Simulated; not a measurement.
A first try at vertical spin-state energies of BrH₃S₂Si, SMILES S[SiH](S)Br, using the program, Python API.

`run_spin.py`
```python
'''Gap between spin states of BrH3S2Si at one geometry.'''

import dft as az

geometry = (
    az.Crystal.molecule()
    .atom('S', [-0.4943, 1.3953, -1.3753])
    .atom('Si', [-0.0201, 0.0639, 0.1571])
    .atom('S', [1.8706, -0.7642, -0.2707])
    .atom('Br', [-1.4354, -1.546, 0.217])
    .atom('H', [-1.7909, 1.6576, -0.9806])
    .atom('H', [0.0113, 0.7827, 1.4625])
    .atom('H', [-0.4943, 1.3953, -1.3753])
)

calculation = geometry.calculation().basis(gaussian='cc-pVDZ').correlation('MP2')
found = {}
for unpaired in [0, 2]:
    report = calculation.spin('collinear', total=unpaired).run(threads=1).report
    s = unpaired / 2
    found[unpaired] = report['free_energy_ev']
    print(f'2S+1 = {unpaired + 1}: E = {found[unpaired]:.5f} eV, <S^2> = {abs(report["mean_field"]["state"]["spin_squared"]):.3f} (pure state {s * (s + 1):.2f})')
lowest = min(found, key=found.get)
for unpaired, e in found.items():
    print(f'multiplicity {unpaired + 1}: {23.060548 * (e - found[lowest]):.1f} kcal/mol above the lowest')
```

```console
$ python run_spin.py
Traceback (most recent call last):
  File "run_spin.py", line 19, in <module>
    report = calculation.spin('collinear', total=unpaired).run(threads=1).report
             ~~~~~~~~~~~~~~~~~~~~~~~~~~~~~~~~~~~~~~~~~~~~~~~~~^^^^^^^^^^^
  ...
dft.GaussianBasisError: two nuclei lie on one point
$ echo $?
1
```
(Library frames cut from the traceback.)

What is wrong, and how is it mended?

The change:

```diff
--- before
+++ after
@@ -12,3 +12,3 @@
     .atom('H', [0.0113, 0.7827, 1.4625])
-    .atom('H', [-0.4943, 1.3953, -1.3753])
+    .atom('H', [1.9201, -1.6572, 0.7443])
 )
```

The mended script runs so:

```console
$ python run_spin.py
2S+1 = 1: E = -99558.81345 eV, <S^2> = 0.000 (pure state 0.00)
2S+1 = 3: E = -99552.94512 eV, <S^2> = 2.016 (pure state 2.00)
multiplicity 1: 0.0 kcal/mol above the lowest
multiplicity 3: 135.3 kcal/mol above the lowest
```

Reading the output:
- Total energies depend on the basis set; only differences at equal settings carry meaning.
- The geometry is a force-field or estimated start, not a minimum of this method, and the basis set is short of its limit. All parts are taken at fixed geometry, without zero-point energy.
- S² is that of the Hartree-Fock reference.
- Wall time of the script: 37 s on 1 thread of Arm Neoverse N1 (shared host), peak memory 0.54 GiB.
